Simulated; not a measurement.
# Al2C3: a trial structure relaxed, part 3 of 3

The task: take a trial cell of Al2C3 to zero force and stress.

DFT PBE, scalar-relativistic, plane waves, PAW. The steps go on from the part before.

## 6. Full relaxation

The end of the coarse run is made exact in the group found at a tolerance of 0.06 Å and reduced to its primitive cell, now 5 atoms.

input.yaml

```yaml
crystal:
  lattice:
    - [3.9090923136, 0.0, 0.0]
    - [0.0, 3.9090923136, 0.0]
    - [0.0, 0.0, 3.9090923136]
  atoms:
    - { symbol: Al, position: [0.5, 0.5, 0.5] }
    - { symbol: Al, position: [0.0, 0.0, 0.0] }
    - { symbol: C, position: [0.5, 0.0, 0.0] }
    - { symbol: C, position: [0.0, 0.5, 0.0] }
    - { symbol: C, position: [0.0, 0.0, 0.5] }
basis:
  ecutwfc: 420
kpoints:
  mp_grid: { grid: [10, 10, 10] }
hamiltonian:
  xc: pbe
scf:
  occupations: { method: gaussian, width: 0.1 }
output:
  forces: true
  stress: true
  eigenvalues: true
relax:
  adjacent_minimum: "off"
  f_tol: 0.01
  max_steps: 80
  cell: { stress_tol: 0.05 }
```

Launch:

```
dft run input.yaml --threads 1 --pin off --max-ram 2048MiB --backend cpu --events-out ev --progress --plain --runs-dir out
```

The log of the run:

```text
Warning: RAYON_NUM_THREADS=1 ignored (pool sized by the plan → 1); use --threads N
Engine: dft, x86_64-unknown-linux-gnu
Pseudopotentials: kind: paw
Pseudopotential: Al, paw, valence charge 3, recommended cutoff 420 eV (normal), Al.paw
Pseudopotential: C, paw, valence charge 4, recommended cutoff 420 eV (normal), C.paw
Functional definition: PBE
  parameter kappa = 0.804
  parameter beta = 0.06672455060314922
  exchange = pbe_x(kappa = kappa, mu = beta*pi^2/3)
  correlation = pbe_c(beta = beta)
Crystal: 5 atoms, lattice volume = 59.735 Å³
Basis set: ecut = 420 eV, 1189 PW (Γ), exchange–correlation on 54×54×54 points (8 copies of the dense FFT grid, shifted against one another)
Bands: 14, of which v1, the nominal top of the filled ones, is band 9 counted from 1 (8 counted from 0)
Symmetry: 48 space group operations
Space group: Pm-3m (ITA 221), of the structure as read, at distance tolerance 3.9e-5 Å
k-points: 56 of 1000
Non-local potential: Al, projectors of the file, l = 0: 2, l = 1: 2, l = 2: 1
Non-local potential: C, projectors of the file, l = 0: 2, l = 1: 2, l = 2: 1
PAW form: soft (Blöchl's): semilocal exchange-correlation on the pseudo side does not see the compensation charge
PAW one-centre angular grid: Al, 110 points (default); XC on 64 Gauss nodes
PAW one-centre angular grid: C, 110 points (default); XC on 64 Gauss nodes
Initial density: superposition of atomic densities (neutral atoms: chi_scale 0, normalization atom), corrected by the library's trained network
Initial wavefunctions: pseudopotential atomic-orbital guess
Functional: x = pbe(κ = 0.804, μ = 0.2195149727645171), c = pbe(β = 0.06672455060314922)
SCF iter   1: F=—  HF=-1817.052838 eV  |F-HF|=—  |Δ(HF+E_count)|=         —  Δρ=8.52e-3  dr2=4.18e-2  ethr=1.77e-3  ⟨swp⟩=6.3  Hψ=4777  notcnv=0
preconditioner: auto → none  [metal: Δε(μ)=0.008 eV  Ē_g=7.505 eV  σ=0.100 eV  W_gap=0.05  n_scr=6 (ndim 8)  ℏωp=20.4 eV  f_vac=0.000  D(μ)=2.67/eV (n_scr^D=26)  sad-step TF]
SCF iter   2: F=—  HF=-1817.044661 eV  |F-HF|=—  |Δ(HF+E_count)|=   8.18e-3  Δρ=4.06e-3  dr2=1.37e-2  ethr=2.32e-4  ⟨swp⟩=1.0  Hψ=1232  notcnv=0
SCF iter   3: F=—  HF=-1817.040516 eV  |F-HF|=—  |Δ(HF+E_count)|=   4.14e-3  Δρ=8.24e-4  dr2=2.41e-4  ethr=7.64e-5  ⟨swp⟩=2.7  Hψ=1266  notcnv=0
SCF iter   4: F=—  HF=-1817.040456 eV  |F-HF|=—  |Δ(HF+E_count)|=   6.04e-5  Δρ=6.78e-5  dr2=1.52e-6  ethr=1.34e-6  ⟨swp⟩=2.1  Hψ=1265  notcnv=0
SCF iter   5: F=—  HF=-1817.039676 eV  |F-HF|=—  |Δ(HF+E_count)|=   7.79e-4  Δρ=1.23e-5  dr2=5.36e-8  ethr=5.56e-10  ⟨swp⟩=4.6  Hψ=3600  notcnv=0
SCF iter   6: F=-1817.039676 eV  HF=-1817.039676 eV  |F-HF|=8.52e-10  |Δ(HF+E_count)|=   5.58e-9  Δρ=2.28e-6  dr2=1.14e-9  ethr=2.98e-10  ⟨swp⟩=2.0  Hψ=2787  notcnv=0
SCF 1 converged in 6 iterations: F = -1817.039676 eV  dr2 = 1.14e-9
relax step   1: F+E_penalty+E_count = -1817.03967637 eV  Δ(F+E_penalty+E_count) = +0.000e0 eV  max|allowed force component| = 2.007e-30 eV/Å  Δτ_max = 0.0000 Å  P = -0.649 GPa  Ω = 59.735 Å³  (6 SCF iters, dr2 threshold 1.00e-7 eV, accepted)
Crystal: 5 atoms, lattice volume = 59.542 Å³
Initial density: handed on by an earlier stage of this run
Initial wavefunctions: those handed on with the density
iter 1 solved again at ethr=1.47e-6 eV; its pass at ethr=3.10e-3 eV (dr2=2.65e-4 eV) is discarded
SCF iter   1: F=—  HF=-1817.041400 eV  |F-HF|=—  |Δ(HF+E_count)|=         —  Δρ=4.94e-4  dr2=2.72e-4  ethr=1.47e-6  ⟨swp⟩=1.0  Hψ=4580  notcnv=0
preconditioner: auto → none  [metal: Δε(μ)=0.013 eV  Ē_g=7.487 eV  σ=0.100 eV  W_gap=0.07  n_scr=6 (ndim 8)  ℏωp=20.4 eV  f_vac=0.000  D(μ)=2.49/eV (n_scr^D=18)]
SCF iter   2: F=—  HF=-1817.040543 eV  |F-HF|=—  |Δ(HF+E_count)|=   8.57e-4  Δρ=9.64e-5  dr2=1.02e-5  ethr=1.47e-6  ⟨swp⟩=2.4  Hψ=1214  notcnv=0
iter 3 did not close the SCF: its close was put off for the readings that it lacked (scf_convergence_deferred on its scf_iter line)
SCF iter   3: F=-1817.040539 eV  HF=-1817.040540 eV  |F-HF|=2.54e-7  |Δ(HF+E_count)|=   3.23e-6  Δρ=2.51e-5  dr2=4.28e-7  ethr=5.65e-8  ⟨swp⟩=2.5  Hψ=1164  notcnv=0
iter 4 did not close the SCF: its close was put off for the readings that it lacked (scf_convergence_deferred on its scf_iter line)
SCF iter   4: F=-1817.040539 eV  HF=-1817.040539 eV  |F-HF|=9.69e-10  |Δ(HF+E_count)|=   1.49e-7  Δρ=2.97e-6  dr2=3.79e-9  ethr=2.38e-9  ⟨swp⟩=2.4  Hψ=1135  notcnv=0
iter 5 did not close the SCF: its close was put off for the readings that it lacked (scf_convergence_deferred on its scf_iter line)
SCF iter   5: F=-1817.040539 eV  HF=-1817.040539 eV  |F-HF|=1.12e-10  |Δ(HF+E_count)|=   1.47e-9  Δρ=6.93e-7  dr2=1.17e-10  ethr=2.11e-11  ⟨swp⟩=2.6  Hψ=1272  notcnv=0
SCF iter   6: F=-1817.040539 eV  HF=-1817.040539 eV  |F-HF|=2.27e-13  |Δ(HF+E_count)|=  1.28e-10  Δρ=4.82e-8  dr2=9.64e-13  ethr=1.00e-12  ⟨swp⟩=1.0  Hψ=2287  notcnv=0
SCF 2 converged in 6 iterations: F = -1817.040539 eV  dr2 = 9.64e-13
relax step   2: F+E_penalty+E_count = -1817.04053948 eV  Δ(F+E_penalty+E_count) = -8.631e-4 eV  max|allowed force component| = 1.487e-30 eV/Å  Δτ_max = 0.0000 Å  P = -0.265 GPa  Ω = 59.542 Å³  energy of the carried Pulay correction = +3.113e-4 eV  (6 SCF iters, dr2 threshold 5.00e-7 eV, accepted)
Crystal: 5 atoms, lattice volume = 59.409 Å³
iter 1 solved again at ethr=7.01e-7 eV; its pass at ethr=3.10e-3 eV (dr2=1.26e-4 eV) is discarded
SCF iter   1: F=—  HF=-1817.041683 eV  |F-HF|=—  |Δ(HF+E_count)|=         —  Δρ=3.43e-4  dr2=1.30e-4  ethr=7.01e-7  ⟨swp⟩=1.0  Hψ=4577  notcnv=0
preconditioner: auto → none  [metal: Δε(μ)=0.014 eV  Ē_g=7.497 eV  σ=0.100 eV  W_gap=0.08  n_scr=6 (ndim 8)  ℏωp=20.4 eV  f_vac=0.000  D(μ)=2.48/eV (n_scr^D=18)]
SCF iter   2: F=—  HF=-1817.040865 eV  |F-HF|=—  |Δ(HF+E_count)|=   8.18e-4  Δρ=6.62e-5  dr2=4.86e-6  ethr=7.01e-7  ⟨swp⟩=2.4  Hψ=1214  notcnv=0
SCF iter   3: F=—  HF=-1817.040863 eV  |F-HF|=—  |Δ(HF+E_count)|=   1.54e-6  Δρ=1.74e-5  dr2=2.00e-7  ethr=2.70e-8  ⟨swp⟩=2.5  Hψ=1165  notcnv=0
iter 4 did not close the SCF: its close was put off for the readings that it lacked (scf_convergence_deferred on its scf_iter line)
SCF iter   4: F=-1817.040863 eV  HF=-1817.040863 eV  |F-HF|=5.69e-10  |Δ(HF+E_count)|=   6.99e-8  Δρ=1.81e-6  dr2=1.31e-9  ethr=1.11e-9  ⟨swp⟩=2.4  Hψ=1140  notcnv=0
iter 5 did not close the SCF: its close was put off for the readings that it lacked (scf_convergence_deferred on its scf_iter line)
SCF iter   5: F=-1817.040863 eV  HF=-1817.040863 eV  |F-HF|=4.30e-11  |Δ(HF+E_count)|=  7.52e-10  Δρ=4.34e-7  dr2=4.73e-11  ethr=7.25e-12  ⟨swp⟩=2.5  Hψ=1269  notcnv=0
SCF iter   6: F=-1817.040863 eV  HF=-1817.040863 eV  |F-HF|=0.00e0  |Δ(HF+E_count)|=  5.02e-11  Δρ=3.47e-8  dr2=5.70e-13  ethr=1.00e-12  ⟨swp⟩=1.0  Hψ=1792  notcnv=0
SCF 3 converged in 6 iterations: F = -1817.040863 eV  dr2 = 5.70e-13
relax step   3: F+E_penalty+E_count = -1817.04086330 eV  Δ(F+E_penalty+E_count) = -3.238e-4 eV  max|allowed force component| = 4.017e-30 eV/Å  Δτ_max = 0.0000 Å  P = +0.002 GPa  Ω = 59.409 Å³  energy of the carried Pulay correction = +5.259e-4 eV  (6 SCF iters, dr2 threshold 1.76e-7 eV, accepted)
Initial wavefunctions: pseudopotential atomic-orbital guess (no wavefunctions were taken with the density)
iter 1 solved again at ethr=9.20e-8 eV; its pass at ethr=3.10e-3 eV (dr2=1.66e-5 eV) is discarded
SCF iter   1: F=—  HF=-1817.041134 eV  |F-HF|=—  |Δ(HF+E_count)|=         —  Δρ=1.90e-5  dr2=6.52e-8  ethr=9.20e-8  ⟨swp⟩=2.7  Hψ=6769  notcnv=0
preconditioner: auto → none  [metal: Δε(μ)=0.008 eV  Ē_g=7.495 eV  σ=0.100 eV  W_gap=0.04  n_scr=6 (ndim 8)  ℏωp=20.4 eV  f_vac=0.000  D(μ)=2.47/eV (n_scr^D=18)]
SCF iter   2: F=—  HF=-1817.040353 eV  |F-HF|=—  |Δ(HF+E_count)|=   7.81e-4  Δρ=1.24e-5  dr2=4.13e-8  ethr=3.62e-10  ⟨swp⟩=2.9  Hψ=1489  notcnv=0
SCF iter   3: F=—  HF=-1817.040353 eV  |F-HF|=—  |Δ(HF+E_count)|=   7.20e-9  Δρ=8.33e-6  dr2=1.04e-8  ethr=2.30e-10  ⟨swp⟩=2.0  Hψ=1246  notcnv=0
SCF iter   4: F=—  HF=-1817.040353 eV  |F-HF|=—  |Δ(HF+E_count)|=   1.90e-8  Δρ=1.15e-6  dr2=7.04e-10  ethr=5.75e-11  ⟨swp⟩=2.0  Hψ=1281  notcnv=0
SCF iter   5: F=—  HF=-1817.040353 eV  |F-HF|=—  |Δ(HF+E_count)|=  1.14e-10  Δρ=3.36e-7  dr2=8.66e-11  ethr=3.91e-12  ⟨swp⟩=2.6  Hψ=1253  notcnv=0
SCF iter   6: F=-1817.040353 eV  HF=-1817.040353 eV  |F-HF|=1.05e-11  |Δ(HF+E_count)|=  1.50e-11  Δρ=1.95e-7  dr2=2.10e-11  ethr=1.00e-12  ⟨swp⟩=3.9  Hψ=2160  notcnv=0
SCF 4 converged in 6 iterations: F = -1817.040353 eV  dr2 = 2.10e-11
relax step   4: F+E_penalty+E_count = -1817.04035285 eV  Δ(F+E_penalty+E_count) = +5.104e-4 eV  max|allowed force component| = 1.247e-30 eV/Å  Δτ_max = 0.0000 Å  P = -0.011 GPa  Ω = 59.409 Å³  stress off target by 1.10e-2 GPa  SCF on the basis re-selected at this cell (its energy is not comparable with the rows above)  (6 SCF iters)
basis re-selected at this cell: Δ(F+E_penalty+E_count) = +5.104e-4 eV, ΔP = -0.013 GPa vs the last step (what re-selecting the basis moved, of the pressure what is left beyond the Pulay correction that the steps carried, after the strain that the cell walked since its last selection, with what the two solves' SCF thresholds leave and, on support functions, any second-order correction that the steps lacked; it is no measure of the basis error at this ecutwfc). This SCF's stress stands 1.10e-2 GPa from its target on what of the cell is left free (relax.cell.stress_tol is 5.00e-2 GPa) and its largest allowed force component is 1.25e-30 eV/Å (relax.f_tol is 1.00e-2 eV/Å): within both
SCF converged after 6 iterations
Free energy (F): -1817.040353 eV
Harris-Foulkes:  -1817.040353 eV  (|F-HF|=1.05e-11)
Internal energy: -1817.027987 eV  (E = F + TS)
E sigma→0 (E₀):  -1817.034170 eV
Entropy (-TS):   -0.012366 eV (-2.473 meV/atom)
Fermi energy:    6.930726 eV
--- Per-component energies (eV) ---
  E_band       = 27.343428
  E_kinetic    = 290.145123
  E_local      = -284.182902  (includes V_loc(G=0)·N_el)
  E_nonlocal   = 105.283813
  E_hartree    = 83.566286
  E_xc         = -218.070755
  E_vxc        = -229.005394  (∫ρ·V_xc dr)
  E_paw        = -1228.283409  (= ΣΔE_a)
  E_vpaw       = -22.029780  (= ΣTr[D̂ρ^β])
  E_aug_tail   = 0.000006  (compensation charges beyond the density's cutoff)
  E_ewald      = -565.486149
  E_smearing   = -0.012366  (= −TS)
  E_closure    = 0.000000  (closes the sum)
  Σ components = -1817.040353   (vs F -1817.040353, Δ=0.00e0)
--- Forces (eV/Å), atoms counted from 1 ---
  atom   1  Al     0.00000000     0.00000000     0.00000000
  atom   2  Al    -0.00000000     0.00000000    -0.00000000
  atom   3  C     -0.00000000    -0.00000000     0.00000000
  atom   4  C      0.00000000    -0.00000000     0.00000000
  atom   5  C      0.00000000    -0.00000000     0.00000000
  max |Σ_I F_I| component: 2.29e-30 eV/Å
--- Stress (GPa, compression-positive) ---
       -0.011016       0.000000       0.000000
        0.000000      -0.011016      -0.000000
        0.000000      -0.000000      -0.011016
  P = ⅓ Tr σ = -0.0110 GPa (-0.110 kbar)
--- Band table (eV; the first three rows and the last of 56) ---
  k-point 0: bands = ["-6.9126", "-1.1537", "-1.1537", "2.0033", "2.0033", "2.0033", "5.4011", "7.6518", "7.6518", "7.6518", "7.9281", "7.9281", "7.9281", "14.5500"]
  k-point 1: bands = ["-6.8370", "-1.4686", "-1.1324", "2.0691", "2.0691", "2.1785", "5.5977", "7.4826", "7.4826", "7.4863", "7.8237", "7.8813", "7.8813", "14.2017"]
  k-point 2: bands = ["-6.6140", "-2.1962", "-1.0751", "2.2597", "2.2597", "2.5644", "5.9109", "6.9170", "6.9170", "7.0923", "7.7753", "7.9203", "7.9203", "13.5215"]
  k-point 55: bands = ["-2.9387", "-2.9387", "-2.9387", "-0.6928", "2.0359", "2.0359", "2.0359", "4.4988", "7.5135", "7.5135", "9.7304", "9.7304", "9.7304", "15.2864"]
--- Relaxed structure (3 steps of the walk, 3 accepted, 1 SCFs on fresh bases) ---
  F+E_penalty+E_count = -1817.04035285 eV   max|allowed force component| = 1.247e-30 eV/Å   (the final SCF, on the basis selected at the relaxed cell)
  cell:  # Å, volume = 59.4089 Å³
    - [3.9019694737012016, 0.0, 0.0]
    - [0.0, 3.9019694737012016, 1.2839532962581572e-34]
    - [0.0, 1.2839532962581572e-34, 3.9019694737012016]
  atoms:
    - { symbol: Al, position: [0.5, 0.5, 0.5] }
    - { symbol: Al, position: [1.0264157837147872e-37, -3.2075493238155256e-39, 8.01887331067071e-39] }
    - { symbol: C, position: [0.5, -3.207549321248346e-39, 1.4002795757022711e-49] }
    - { symbol: C, position: [1.8283031148121975e-37, 0.5, -9.087400014313465e-50] }
    - { symbol: C, position: [1.9886805810146424e-37, -3.929247922318582e-38, 0.5] }
```

Wall time 10 s (1 thread of Intel Xeon Platinum 8488C (Sapphire Rapids), shared host); peak memory 0.4 GiB.

The steps of the relaxation:

| step | E - E(step 1) (eV/cell) | largest force component (eV/Å) | pressure (GPa) | volume (Å³) |
| --- | --- | --- | --- | --- |
| 1 | 0.0000 | 0.0000 | -0.65 | 59.73 |
| 2 | -0.0009 | 0.0000 | -0.27 | 59.54 |
| 3 | -0.0012 | 0.0000 | 0.00 | 59.41 |
| 4 | -0.0007 | 0.0000 | -0.01 | 59.41 |

Step 1 is the start. Step 4 repeats the geometry before it on a plane-wave basis chosen anew for that cell, so its energy need not be comparable with the rows above.

|  | before | after | change |
| --- | --- | --- | --- |
| a (Å) | 3.909 | 3.902 | -0.2 % |
| b (Å) | 3.909 | 3.902 | -0.2 % |
| c (Å) | 3.909 | 3.902 | -0.2 % |
| volume (Å³/atom) | 11.95 | 11.88 | -0.5 % |
| shortest distance (Å) | 1.955 | 1.951 | -0.2 % |
| space group (0.01 Å) | Pm-3m | Pm-3m | same |

The run keeps the 48 symmetry operations of the start, so it could not have lowered the symmetry.

## 7. Results

This closing draws on all 3 parts. Changes of volume or cell count from the first structure of part 1.

| quantity | value |
| --- | --- |
| symmetry at the end (tolerance 0.05 Å) | space group Pm-3m (No. 221) |
| conventional cell | a = 3.902 Å, b = 3.902 Å, c = 3.902 Å, α = 90.00°, β = 90.00°, γ = 90.00° |
| volume | 11.88 Å³/atom |
| energy over the elements | +2.16 eV/atom |
| gap on the mesh | none (metal) |

The symmetry goes from space group Fm-3m (No. 225) to space group Pm-3m (No. 221), and the volume per atom shrinks by 21.6 % from the first guess. With a positive formation energy it can't be a ground state. No finished test with a distortion of lower symmetry is shown, so the end may be a saddle point. Other magnetic orders were not searched.
